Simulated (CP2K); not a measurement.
# CH5BOSi (SMILES OC1B[SiH2]1) at PM6

What is the energy difference between two shapes of CH5BOSi at PM6? The job is set up through an ASE script.

The calculation is run with CP2K 2026.2.

4 further runs of the same task are left out: 4 set aside as unsound or not needed.

**1. The molecule**

The species is CH5BOSi (9 atoms), meant as a singlet with charge 0. As SMILES, `OC1B[SiH2]1`. Geometry: a rough force-field guess. This is one conformer, not always the lowest.

Bond lengths: O1–C2 1.373 Å, C2–B3 1.547 Å, C2–Si4 1.748 Å, B3–Si4 1.954 Å, O1–H5 1.052 Å, C2–H6 1.128 Å, B3–H7 1.237 Å, Si4–H8 1.476 Å, Si4–H9 1.512 Å. Some angles: O1–C2–B3 108.6°, O1–C2–Si4 113.6°, B3–C2–Si4 72.5°, C2–B3–Si4 58.6°, C2–Si4–B3 49.0°, O1–C2–H6 118.1°, B3–C2–H6 115.9°, Si4–C2–H6 119.3°, C2–O1–H5 104.3°, C2–B3–H7 151.4°.

**2. Energy and gradient at PM6**

Contents of molecule.xyz:

```xyz
9

O     -0.439600     0.485800    -1.528600
C     -0.045400     0.638700    -0.222000
B      1.244800    -0.183800     0.003000
Si    -0.458300    -0.721400     0.796000
H     -1.362300     0.987800    -1.582700
H     -0.050500     1.678600     0.216000
H      2.460600    -0.358500    -0.143200
H     -0.859700    -1.982300     0.142900
H     -0.401000    -0.591100     2.301300
```

Contents of cp2k_ase.py:

```python
import numpy as np
from ase.io import read
from ase.calculators.cp2k import CP2K

atoms = read("molecule.xyz")
atoms.set_cell([11.8, 11.7, 11.9])
atoms.center()
cp2k_input = """
&FORCE_EVAL
   METHOD QUICKSTEP
   &DFT
      &QS
         METHOD PM6
         EPS_DEFAULT 1.0E-10
         &SE
            &COULOMB
               CUTOFF [angstrom] 50
               RC_RANGE [angstrom] 0
            &END COULOMB
            &EXCHANGE
               CUTOFF [angstrom] 50
               RC_RANGE [angstrom] 0
            &END EXCHANGE
         &END SE
      &END QS
      ! isolated system
      &POISSON
         PERIODIC NONE
         POISSON_SOLVER ANALYTIC
      &END POISSON
      ! SCF settings
      &SCF
         SCF_GUESS ATOMIC
         EPS_SCF 1.0E-06
         MAX_SCF 100
         ADDED_MOS 4
         &DIAGONALIZATION
            ALGORITHM STANDARD
         &END DIAGONALIZATION
         &MIXING
            METHOD DIRECT_P_MIXING
            ALPHA 0.4
         &END MIXING
      &END SCF
      ! extra output
      &PRINT
         &MOMENTS
            PERIODIC F
            REFERENCE COM
            MAX_MOMENT 1
         &END MOMENTS
         &MO ON
            ENERGIES T
            OCCUPATION_NUMBERS T
            NDIGITS 6
            &EACH
               QS_SCF 0
            &END EACH
            ADD_LAST NUMERIC
         &END MO
         &HIRSHFELD OFF
         &END HIRSHFELD
      &END PRINT
   &END DFT
   &SUBSYS
   &END SUBSYS
&END FORCE_EVAL
"""
calculator = CP2K(command="cp2k.psmp -s", label="calc", inp=cp2k_input, basis_set=None, basis_set_file=None, potential_file=None, pseudo_potential=None, xc=None, cutoff=None, max_scf=None, charge=None, uks=False,
            force_eval_method=None, print_level="LOW", poisson_solver=None, stress_tensor=False)
atoms.calc = calculator
e = atoms.get_potential_energy()
f = atoms.get_forces()
print(f"energy = {e:.6f} eV")
print("forces (eV/angstrom):")
for s, v in zip(atoms.get_chemical_symbols(), f):
    print(f"{s:2s} {v[0]:10.5f} {v[1]:10.5f} {v[2]:10.5f}")
```

Started as:

```bash
$ OMP_NUM_THREADS=1 python cp2k_ase.py
```

Standard output:

```text
energy = -604.949853 eV
forces (eV/angstrom):
O    -2.06433    1.55289   -2.72724
C    -0.57072    4.04751   -0.04322
B     4.03047   -1.85784    0.86772
Si    0.48092   -3.97605    3.66132
H     0.99791   -0.60774   -0.53451
H     0.22515   -0.01003   -0.56708
H    -1.59694    0.79578   -0.36657
H    -0.73078    0.04717    0.17334
H    -0.77168    0.00831   -0.46376
```

calc.out:

```text
CP2K| version string:                                       CP2K version 2026.2
 CP2K| Input file name                                                  calc.inp

 GLOBAL| Basis set file name                                           BASIS_SET
 GLOBAL| Potential file name                                           POTENTIAL
 GLOBAL| Coordinate file name                                      __STD_INPUT__
 GLOBAL| Method name                                                        CP2K
 GLOBAL| Project name                                                       calc
 GLOBAL| Run type                                                   ENERGY_FORCE
 GLOBAL| FFT library                                                       FFTW3
 GLOBAL| Diagonalization library                                       ScaLAPACK
 GLOBAL| Global print level                                                  LOW
 GLOBAL| Total number of message passing processes                             1
 GLOBAL| Number of threads for this process                                    1
 GLOBAL| CPU model name                          Intel(R) Xeon(R) Platinum 8488C

 GENERATE|  Preliminary Number of Bonds generated:                             0
 GENERATE|  Achieved consistency in connectivity generation.

 *** WARNING in qs_kind_types.F:2264 :: Information provided in the input ***
 *** file regarding BASIS for KIND <O> will be ignored!                   ***

 *** WARNING in qs_kind_types.F:2264 :: Information provided in the input ***
 *** file regarding BASIS for KIND <C> will be ignored!                   ***

 *** WARNING in qs_kind_types.F:2264 :: Information provided in the input ***
 *** file regarding BASIS for KIND <B> will be ignored!                   ***

 *** WARNING in qs_kind_types.F:2264 :: Information provided in the input ***
 *** file regarding BASIS for KIND <Si> will be ignored!                  ***

 *** WARNING in qs_kind_types.F:2264 :: Information provided in the input ***
[... 55 lines left out ...]
  Step     Update method      Time    Convergence         Total energy    Change
[... 24 lines left out ...]
  *** SCF run converged in    22 steps ***
[... 6 lines left out ...]
  Total energy [eV]:                                         -604.94985301887414
[... 2 lines left out ...]
  Heat of formation [kcal/mol]:                                79.63788822450654
[... 13 lines left out ...]
 SE_DIPOLE| Dipole type                                             non-periodic
 SE_DIPOLE| Moment [a.u.]           0.75851990      -0.44843038      -0.47304412
 SE_DIPOLE| Moment [Debye]          1.92796509      -1.13979623      -1.20235810
 SE_DIPOLE| Derivative [a.u.]       0.00000000       0.00000000       0.00000000

 ENERGY| Total FORCE_EVAL ( QS ) energy [hartree]            -22.231499000854210

 -------------------------------------------------------------------------------
 -                                                                             -
 -                                T I M I N G                                  -
 -                                                                             -
 -------------------------------------------------------------------------------
 SUBROUTINE                       CALLS  ASD         SELF TIME        TOTAL TIME
                                MAXIMUM       AVERAGE  MAXIMUM  AVERAGE  MAXIMUM
 CP2K                                 1  1.0    0.079    0.079    0.142    0.142
 qs_forces                            1  2.0    0.000    0.000    0.048    0.048
 qs_energies                          1  3.0    0.000    0.000    0.046    0.046
 scf_env_do_scf                       1  4.0    0.000    0.000    0.044    0.044
 scf_env_do_scf_inner_loop           22  5.0    0.001    0.001    0.044    0.044
 qs_scf_new_mos                      22  6.0    0.000    0.000    0.032    0.032
 calculate_dm_sparse                 22  7.0    0.000    0.000    0.018    0.018
 cp_dbcsr_plus_fm_fm_t               22  8.0    0.000    0.000    0.017    0.017
 dbcsr_multiply_generic              22  9.0    0.001    0.001    0.013    0.013
 rebuild_ks_matrix                   23  6.9    0.000    0.000    0.009    0.009
 build_se_fock_matrix                23  7.9    0.000    0.000    0.009    0.009
 read_input                           1  2.0    0.006    0.006    0.009    0.009
 qs_ks_update_qs_env                 22  6.0    0.000    0.000    0.009    0.009
 make_m2s                            44 10.0    0.000    0.000    0.007    0.007
 build_fock_matrix_coulomb           23  8.9    0.002    0.002    0.006    0.006
 -------------------------------------------------------------------------------

 -------------------------------------------------------------------------------
```

Run time: 1.7 s. Hardware: 1 thread of Intel Xeon Platinum 8488C (Sapphire Rapids), shared host; peak memory 0.19 GiB.

**3. The distorted shape, same level**

Contents of molecule.xyz:

```xyz
9

O     -0.431859     0.498993    -1.542736
C     -0.069529     0.637010    -0.171104
B      1.319836    -0.152870    -0.137566
Si    -0.499982    -0.761628     0.811336
H     -1.391331     0.977520    -1.564050
H     -0.114032     1.774136     0.275813
H      2.473718    -0.339624    -0.067281
H     -0.833914    -2.022455     0.182971
H     -0.346937    -0.612951     2.261499
```

Contents of run.py:

```python
import numpy as np
from ase.io import read
from ase.calculators.cp2k import CP2K

atoms = read("molecule.xyz")
atoms.set_cell([11.9, 11.8, 11.8])
atoms.center()
inp = """
&FORCE_EVAL
    METHOD QS
    &DFT
        CHARGE 0
        MULTIPLICITY 1
        &QS
            METHOD PM6
            EPS_DEFAULT 1.0E-10
            &SE
                &COULOMB
                    CUTOFF [angstrom] 50
                    RC_RANGE [angstrom] 0
                &END COULOMB
                &EXCHANGE
                    CUTOFF [angstrom] 50
                    RC_RANGE [angstrom] 0
                &END EXCHANGE
            &END SE
        &END QS
        # isolated system
        &POISSON
            PERIODIC NONE
            POISSON_SOLVER ANALYTIC
        &END POISSON
        # SCF settings
        &SCF
            SCF_GUESS ATOMIC
            EPS_SCF 1.0E-06
            MAX_SCF 100
            ADDED_MOS 4
            &DIAGONALIZATION
                ALGORITHM STANDARD
            &END DIAGONALIZATION
            &MIXING
                METHOD DIRECT_P_MIXING
                ALPHA 0.4
            &END MIXING
        &END SCF
        # extra output
        &PRINT
            &MOMENTS
                PERIODIC F
                REFERENCE COM
                MAX_MOMENT 1
            &END MOMENTS
            &MO ON
                ENERGIES T
                OCCUPATION_NUMBERS T
                NDIGITS 6
                &EACH
                    QS_SCF 0
                &END EACH
                ADD_LAST NUMERIC
            &END MO
            &HIRSHFELD OFF
            &END HIRSHFELD
        &END PRINT
    &END DFT
    &SUBSYS
    &END SUBSYS
&END FORCE_EVAL
"""
cp2k = CP2K(command="cp2k.psmp -s", label="molecule", inp=inp, basis_set=None, basis_set_file=None, potential_file=None, pseudo_potential=None, xc=None, cutoff=None, max_scf=None, charge=None, uks=False,
            force_eval_method=None, print_level="LOW", poisson_solver=None, stress_tensor=False)
atoms.calc = cp2k
print("E / eV:", round(atoms.get_potential_energy(), 6))
forces = atoms.get_forces()
print(np.array2string(forces, precision=5, suppress_small=True))
print("largest force / (eV/A): %.4f" % np.linalg.norm(forces, axis=1).max())
```

Started as:

```bash
$ OMP_NUM_THREADS=1 python run.py
```

Standard output:

```text
E / eV: -604.627712
[[-2.14961  1.89859 -0.49628]
 [ 0.74338  4.378   -1.09786]
 [-0.59508 -0.48702  1.92566]
 [ 1.87704 -2.95429  1.94672]
 [ 1.40683 -0.81767 -0.59713]
 [ 0.34448 -2.10763 -1.23598]
 [-0.00506  0.41111 -0.71426]
 [-0.96151 -0.37666 -0.10042]
 [-0.66047  0.05556  0.36956]]
largest force / (eV/A): 4.5744
```

molecule.out:

```text
CP2K| version string:                                       CP2K version 2026.2
 CP2K| Input file name                                              molecule.inp

 GLOBAL| Basis set file name                                           BASIS_SET
 GLOBAL| Potential file name                                           POTENTIAL
 GLOBAL| Coordinate file name                                      __STD_INPUT__
 GLOBAL| Method name                                                        CP2K
 GLOBAL| Project name                                                   molecule
 GLOBAL| Run type                                                   ENERGY_FORCE
 GLOBAL| FFT library                                                       FFTW3
 GLOBAL| Diagonalization library                                       ScaLAPACK
 GLOBAL| Global print level                                                  LOW
 GLOBAL| Total number of message passing processes                             1
 GLOBAL| Number of threads for this process                                    1
 GLOBAL| CPU model name                          Intel(R) Xeon(R) Platinum 8488C

 GENERATE|  Preliminary Number of Bonds generated:                             0
 GENERATE|  Achieved consistency in connectivity generation.

 *** WARNING in qs_kind_types.F:2264 :: Information provided in the input ***
 *** file regarding BASIS for KIND <O> will be ignored!                   ***

 *** WARNING in qs_kind_types.F:2264 :: Information provided in the input ***
 *** file regarding BASIS for KIND <C> will be ignored!                   ***

 *** WARNING in qs_kind_types.F:2264 :: Information provided in the input ***
 *** file regarding BASIS for KIND <B> will be ignored!                   ***

 *** WARNING in qs_kind_types.F:2264 :: Information provided in the input ***
 *** file regarding BASIS for KIND <Si> will be ignored!                  ***

 *** WARNING in qs_kind_types.F:2264 :: Information provided in the input ***
[... 55 lines left out ...]
  Step     Update method      Time    Convergence         Total energy    Change
[... 27 lines left out ...]
  *** SCF run converged in    25 steps ***
[... 6 lines left out ...]
  Total energy [eV]:                                         -604.62771206628418
[... 2 lines left out ...]
  Heat of formation [kcal/mol]:                                87.06663565889876
[... 13 lines left out ...]
 SE_DIPOLE| Dipole type                                             non-periodic
 SE_DIPOLE| Moment [a.u.]           0.44085823      -0.52158930      -0.26793154
 SE_DIPOLE| Moment [Debye]          1.12054975      -1.32574763      -0.68101399
 SE_DIPOLE| Derivative [a.u.]       0.00000000       0.00000000       0.00000000

 ENERGY| Total FORCE_EVAL ( QS ) energy [hartree]            -22.219660538161488

 -------------------------------------------------------------------------------
 -                                                                             -
 -                                T I M I N G                                  -
 -                                                                             -
 -------------------------------------------------------------------------------
 SUBROUTINE                       CALLS  ASD         SELF TIME        TOTAL TIME
                                MAXIMUM       AVERAGE  MAXIMUM  AVERAGE  MAXIMUM
 CP2K                                 1  1.0    0.115    0.115    0.230    0.230
 qs_forces                            1  2.0    0.000    0.000    0.091    0.091
 qs_energies                          1  3.0    0.000    0.000    0.087    0.087
 scf_env_do_scf                       1  4.0    0.000    0.000    0.083    0.083
 scf_env_do_scf_inner_loop           25  5.0    0.002    0.002    0.083    0.083
 qs_scf_new_mos                      25  6.0    0.000    0.000    0.061    0.061
 calculate_dm_sparse                 25  7.0    0.000    0.000    0.033    0.033
 cp_dbcsr_plus_fm_fm_t               25  8.0    0.001    0.001    0.033    0.033
 dbcsr_multiply_generic              25  9.0    0.001    0.001    0.024    0.024
 rebuild_ks_matrix                   26  6.9    0.000    0.000    0.018    0.018
 build_se_fock_matrix                26  7.9    0.001    0.001    0.018    0.018
 qs_ks_update_qs_env                 25  6.0    0.000    0.000    0.016    0.016
 read_input                           1  2.0    0.008    0.008    0.013    0.013
 make_m2s                            50 10.0    0.001    0.001    0.013    0.013
 build_fock_matrix_coulomb           26  8.9    0.004    0.004    0.012    0.012
 -------------------------------------------------------------------------------

 -------------------------------------------------------------------------------
```

Run time: 2 s. Hardware: 1 thread of Intel Xeon Platinum 8488C (Sapphire Rapids), shared host; peak memory 0.19 GiB.

**4. Outcome**

Level: PM6.

```
                              quantity          value
             first shape: total energy   -22.23150 Eh
            first shape: dipole moment         2.54 D
              first shape: HOMO energy       -7.38 eV
              first shape: LUMO energy       -0.54 eV
            first shape: HOMO–LUMO gap        6.84 eV
        first shape: heat of formation  79.6 kcal/mol
         distorted shape: total energy   -22.21966 Eh
        distorted shape: dipole moment         1.86 D
          distorted shape: HOMO energy       -6.84 eV
          distorted shape: LUMO energy       -0.70 eV
        distorted shape: HOMO–LUMO gap        6.14 eV
    distorted shape: heat of formation  87.1 kcal/mol
energy change with the atoms displaced       0.322 eV
```

What this shows: With the atoms displaced the energy rises by 0.32 eV (31.1 kJ/mol). The first shape isn't relaxed at this level, so the change isn't measured from a minimum.
